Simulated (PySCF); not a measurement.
**C5H9F2N: a tour of settings**

Which settings matter for C5H9F2N (`FC[C@@H]1C[C@H](F)CN1`), and how do bad ones show?

The runs use PySCF 2.14.0, with density-fitted response routines of our own; the level of theory stands in each step. All values are computed, except where a source is named. Atoms are numbered from 0 throughout.

## 1. Starting geometry

17 atoms, charge 0, multiplicity 1; geometry from: GFN2-xTB.

Bonds of the start (Å): F0–C1 1.38, C1–C2 1.54, C2–C3 1.53, C3–C4 1.53, C4–F5 1.38, C4–C6 1.53, C6–N7 1.46, N7–C2 1.45, C1–H8 1.09, C1–H9 1.09, C2–H10 1.09, C3–H11 1.09, C3–H12 1.09, C4–H13 1.09, C6–H14 1.09, C6–H15 1.10, N7–H16 1.01.

## 2. Ultraviolet spectrum: PW91/STO-3G in benzene

What the job is given:

```
{"job": {"kind": "uv", "xc": "PW91", "basis": "STO-3G", "solvent": "benzene", "nstates": 25, "ntriplets": 2, "tda": false, "scf": {"conv": 1e-11}, "grid": 1}, "charge": 0, "multiplicity": 1}
F      2.772646    -0.407110    -0.314257
C      1.736309     0.312014     0.236106
C      0.565765     0.369834    -0.757428
C     -0.608206     1.159028    -0.175234
C     -1.357600     0.116725     0.655016
F     -0.942237     0.177539     1.974130
C     -0.963610    -1.237149     0.048395
N     -0.037307    -0.920469    -1.031084
H      2.123198     1.311745     0.454127
H      1.457151    -0.193351     1.164866
H      0.933705     0.793490    -1.697709
H     -1.250578     1.512301    -0.978900
H     -0.296285     2.000975     0.438898
H     -2.437148     0.284016     0.684817
H     -1.828197    -1.759152    -0.369485
H     -0.531102    -1.864792     0.838637
H      0.656499    -1.643613    -1.180806
```

With the program's defaults for keys left out, this is: TDDFT PW91/STO-3G, vertical, IEF-PCM benzene (non-equilibrium linear response), core orbitals frozen in the response.

Launch:

```sh
OMP_NUM_THREADS=1 python probes_run.py task.json out
```

One launch serves the whole session: the jobs run in the order shown.

Output:

```text
final grid: 63872 points
cycle   1  E = -444.0991758828  dE =  1.011e+00  |g| = 5.038e-01  |ddm| = 5.261e+00
cycle   2  E = -444.0244017952  dE =  7.477e-02  |g| = 7.455e-01  |ddm| = 1.817e+00
cycle   3  E = -444.1914844161  dE = -1.671e-01  |g| = 6.098e-02  |ddm| = 1.022e+00
cycle   4  E = -444.1926718554  dE = -1.187e-03  |g| = 1.533e-02  |ddm| = 1.086e-01
cycle   5  E = -444.1927413132  dE = -6.946e-05  |g| = 4.585e-03  |ddm| = 2.749e-02
cycle   6  E = -444.1927483996  dE = -7.086e-06  |g| = 6.437e-04  |ddm| = 7.982e-03
cycle   7  E = -444.1927485330  dE = -1.334e-07  |g| = 2.325e-04  |ddm| = 1.157e-03
cycle   8  E = -444.1927485501  dE = -1.710e-08  |g| = 1.731e-05  |ddm| = 3.363e-04
cycle   9  E = -444.1927485502  dE = -8.038e-11  |g| = 9.373e-06  |ddm| = 3.701e-05
cycle  10  E = -444.1927485502  dE = -2.399e-11  |g| = 1.197e-06  |ddm| = 1.352e-05
cycle  11  E = -444.1927485502  dE = -2.160e-12  |g| = 2.265e-07  |ddm| = 2.149e-06
converged SCF energy = -444.1927485502

Static polarisability (au): isotropic 33.482, principal 29.758 33.720 36.969

Singlet excitations
state   eV       nm        f      main configurations
  1   8.3328    148.8   0.00444   H->L 0.99
  2   8.9019    139.3   0.01225   H->L+1 0.98
  3   9.3235    133.0   0.00014   H-1->L 0.86
  4   9.5228    130.2   0.00031   H-2->L 0.45, H-3->L 0.28, H-1->L+1 0.14
  5   9.6113    129.0   0.01011   H-3->L 0.48, H-2->L 0.33
  6   9.6796    128.1   0.00392   H-4->L 0.82
  7   9.8800    125.5   0.01146   H->L+2 0.88
  8   9.9611    124.5   0.00371   H-1->L+1 0.73
  9  10.1177    122.5   0.00760   H-2->L+1 0.68, H-3->L+1 0.10
 10  10.1637    122.0   0.02154   H-3->L+1 0.40, H->L+3 0.26, H-2->L+1 0.15
 11  10.2291    121.2   0.03307   H->L+3 0.35, H-3->L+1 0.32, H-4->L+1 0.19
 12  10.3318    120.0   0.00631   H-4->L+1 0.61, H->L+3 0.29
 13  10.7844    115.0   0.00441   H-1->L+2 0.92
 14  10.9407    113.3   0.00371   H-2->L+2 0.39, H-3->L+2 0.39, H-1->L+3 0.19
 15  11.0280    112.4   0.02278   H-3->L+2 0.34, H->L+4 0.25, H-2->L+2 0.19
 16  11.0811    111.9   0.02042   H->L+4 0.62, H-3->L+2 0.16
 17  11.1631    111.1   0.00313   H-4->L+2 0.73, H-2->L+3 0.12
 18  11.2013    110.7   0.00218   H-1->L+3 0.48, H-3->L+3 0.14, H-2->L+3 0.10
 19  11.2870    109.8   0.01693   H-2->L+3 0.30, H-3->L+3 0.23, H-2->L+2 0.21
 20  11.3726    109.0   0.00951   H-3->L+3 0.51, H-2->L+3 0.31
 21  11.4850    108.0   0.08679   H->L+5 0.87
 22  11.5490    107.4   0.00513   H-4->L+3 0.83
 23  11.7410    105.6   0.00597   H-1->L+4 0.97
 24  11.8890    104.3   0.00309   H-2->L+4 0.92
 25  12.0013    103.3   0.01595   H-3->L+4 0.88

Triplet excitations (Tamm-Dancoff, eV): 8.0645 8.5179
```

Run time: 12 s. Hardware: 1 thread of Arm Neoverse V1, shared host; peak memory 0.53 GiB.

The orbitals next to the gap, with their largest atomic shares:

| orbital | eV | atoms |
| --- | --- | --- |
| HOMO−3 | -3.04 | F5 56 %, F0 33 % |
| HOMO−2 | -2.98 | F5 73 %, F0 14 %, C3 7 % |
| HOMO−1 | -2.83 | F0 52 %, F5 37 % |
| HOMO | -1.83 | N7 71 %, F0 10 %, C1 5 % |
| LUMO | 6.37 | C4 26 %, F5 18 %, C1 9 % |
| LUMO+1 | 6.87 | C1 18 %, C4 17 %, F0 12 % |
| LUMO+2 | 7.88 | C4 18 %, C2 15 %, C3 12 % |

With each of the 25 states as a Gaussian band of 0.4 eV half-width at 1/e, the curve within the window shown has maxima at 139 nm (ε 550), 122 nm (ε 3,200), 109 nm (ε 5,800) L/(mol cm). Beyond the last state computed it falls off for lack of states. The curve at chosen wavelengths:

(nm, ε (L/mol/cm)): (101, 509), (103, 1382), (106, 3945), (108, 5565), (110, 5618), (113, 3592), (115, 2305), (118, 2055), (120, 2757), (122, 3214), (125, 2688), (127, 1975), (129, 1346), (132, 729), (134, 545), (136, 509), (139, 546), (141, 523), (143, 454), (146, 335), (148, 272), (151, 194), (153, 144), (155, 97), (158, 44), (160, 23)

Ground-state properties from the same run:

| property | computed |
| --- | --- |
| dipole moment (D) | 0.53 |
| polarisability (Å³) | 4.96 |
| HOMO–LUMO gap (eV) | 8.20 |
| −ε(HOMO) (eV) | 1.83 |

## 3. NMR shieldings: M06-2X/pcSseg-1

Settings changed since step 2:

```diff
@@ -1,2 +1,2 @@
-{"job": {"kind": "uv", "xc": "PW91", "basis": "STO-3G", "solvent": "benzene", "nstates": 25, "ntriplets": 2, "tda": false, "scf": {"conv": 1e-11}, "grid": 1}, "charge": 0, "multiplicity": 1}
+{"job": {"kind": "nmr", "xc": "M06-2X", "basis": "pcSseg-1", "pop": false, "grid": 0, "scf": {"guess": "random", "max_cycle": 67}}, "charge": 0, "multiplicity": 1}
 F      2.772646    -0.407110    -0.314257
```

Method: M06-2X/pcSseg-1.

Output:

```text
NotImplementedError: meta-GGA GIAO
```

Run time: 12 s. Hardware: 1 thread of Arm Neoverse V1, shared host; peak memory 0.85 GiB.

**What went wrong.** This response code has no terms for the kinetic-energy density, so it refuses meta-GGA functionals here. Cure: take a GGA or a hybrid, or another code.

## 4. Ultraviolet spectrum: HSE06/6-31G-J

Settings changed since step 3:

```diff
@@ -1,2 +1,2 @@
-{"job": {"kind": "nmr", "xc": "M06-2X", "basis": "pcSseg-1", "pop": false, "grid": 0, "scf": {"guess": "random", "max_cycle": 67}}, "charge": 0, "multiplicity": 1}
+{"job": {"kind": "uv", "xc": "HSE06", "basis": "6-31G-J", "nstates": 3, "ntriplets": 5, "tda": true, "scf": {"diis": false, "max_cycle": 8}}, "charge": 0, "multiplicity": 1}
 F      2.772646    -0.407110    -0.314257
```

Method: HSE06/6-31G-J.

Output:

```text
KeyError: 'Element f (Z=9) not found in basis 6-31G-J version 0'
```

Run time: 0.01 s. Hardware: 1 thread of Arm Neoverse V1, shared host.

Why it failed: The basis 6-31G-J has no functions for an element of the molecule, so the input was refused before any integral. Cure: choose a basis that covers all elements.

## 5. Ultraviolet spectrum: B97-2/def2-SVP

Settings changed since step 4:

```diff
@@ -1,2 +1,2 @@
-{"job": {"kind": "uv", "xc": "HSE06", "basis": "6-31G-J", "nstates": 3, "ntriplets": 5, "tda": true, "scf": {"diis": false, "max_cycle": 8}}, "charge": 0, "multiplicity": 1}
+{"job": {"kind": "uv", "xc": "B97-2", "basis": "def2-SVP", "nstates": 25, "ntriplets": 0, "tda": true}, "charge": 0, "multiplicity": 1}
 F      2.772646    -0.407110    -0.314257
```

With the program's defaults for keys left out, this is: TDA B97-2/def2-SVP, vertical, gas phase, core orbitals frozen in the response.

Output:

```text
coarse grid: 14248 points
cycle   1  E = -449.7539699206  dE =  9.238e-01  |g| = 7.118e-01  |ddm| = 4.180e+00
cycle   2  E = -449.6821043534  dE =  7.187e-02  |g| = 9.843e-01  |ddm| = 1.627e+00
cycle   3  E = -449.8419608092  dE = -1.599e-01  |g| = 7.250e-02  |ddm| = 9.881e-01
cycle   4  E = -449.8429130468  dE = -9.522e-04  |g| = 3.193e-02  |ddm| = 1.067e-01
cycle   5  E = -449.8431554559  dE = -2.424e-04  |g| = 5.917e-03  |ddm| = 4.259e-02
cycle   6  E = -449.8431623379  dE = -6.882e-06  |g| = 2.170e-03  |ddm| = 8.780e-03
final grid: 138592 points
cycle   7  E = -449.8894696929  dE = -4.790e-05  |g| = 7.029e-03  |ddm| = 4.867e-02
cycle   8  E = -449.8894628315  dE =  6.861e-06  |g| = 9.587e-03  |ddm| = 1.428e-02
cycle   9  E = -449.8894776844  dE = -1.485e-05  |g| = 5.110e-04  |ddm| = 8.545e-03
cycle  10  E = -449.8894777373  dE = -5.291e-08  |g| = 2.060e-04  |ddm| = 7.440e-04
cycle  11  E = -449.8894777475  dE = -1.013e-08  |g| = 3.496e-05  |ddm| = 3.189e-04
cycle  12  E = -449.8894777477  dE = -2.402e-10  |g| = 1.104e-05  |ddm| = 5.028e-05
converged SCF energy = -449.8894777477

Static polarisability (au): isotropic 57.069, principal 51.926 56.882 62.399

Singlet excitations
state   eV       nm        f      main configurations
  1   6.8045    182.2   0.00165   H->L 0.71, H->L+1 0.26
  2   6.9223    179.1   0.00823   H->L+1 0.71, H->L 0.28
  3   7.8787    157.4   0.01643   H->L+2 0.98
  4   8.2041    151.1   0.00763   H->L+4 0.49, H->L+3 0.44
  5   8.3949    147.7   0.05906   H->L+3 0.51, H->L+4 0.44
  6   8.6162    143.9   0.02633   H->L+5 0.93
  7   9.0305    137.3   0.01086   H->L+6 0.49, H->L+7 0.42
  8   9.0558    136.9   0.02221   H->L+6 0.49, H->L+7 0.47
  9   9.4256    131.5   0.03079   H->L+8 0.85
 10   9.5343    130.0   0.01043   H-2->L 0.42, H-1->L 0.24, H-2->L+1 0.11
 11   9.5966    129.2   0.00319   H->L+9 0.84
 12   9.6573    128.4   0.03429   H-2->L 0.28, H-1->L+1 0.27, H-3->L 0.15
 13   9.7185    127.6   0.01068   H-1->L+1 0.45, H-1->L 0.34, H-2->L 0.10
 14   9.7634    127.0   0.02916   H-2->L+1 0.64, H-2->L 0.14, H-1->L 0.10
 15   9.8576    125.8   0.00252   H-3->L 0.71, H-3->L+1 0.14
 16   9.8962    125.3   0.02528   H-3->L+1 0.64, H-1->L 0.11
 17   9.9989    124.0   0.00365   H->L+10 0.76, H->L+11 0.10
 18  10.1255    122.4   0.02946   H->L+11 0.83, H->L+10 0.11
 19  10.2561    120.9   0.03220   H-4->L+1 0.45, H-4->L 0.31
 20  10.3078    120.3   0.03731   H-4->L 0.60, H-4->L+1 0.34
 21  10.6063    116.9   0.00346   H-1->L+2 0.75, H-2->L+2 0.14
 22  10.7073    115.8   0.01072   H-2->L+2 0.62, H->L+12 0.15, H-1->L+2 0.09
 23  10.7262    115.6   0.00676   H-3->L+2 0.81
 24  10.7826    115.0   0.02974   H->L+12 0.77, H-2->L+2 0.12
 25  10.8520    114.3   0.03285   H-5->L 0.75
```

It took 29 s on 1 thread of Arm Neoverse V1, shared host; peak memory 0.8 GiB.

Key values: HOMO -6.20 eV, LUMO 1.68 eV; lowest singlet 6.80 eV.

[end of part 1 of 2]
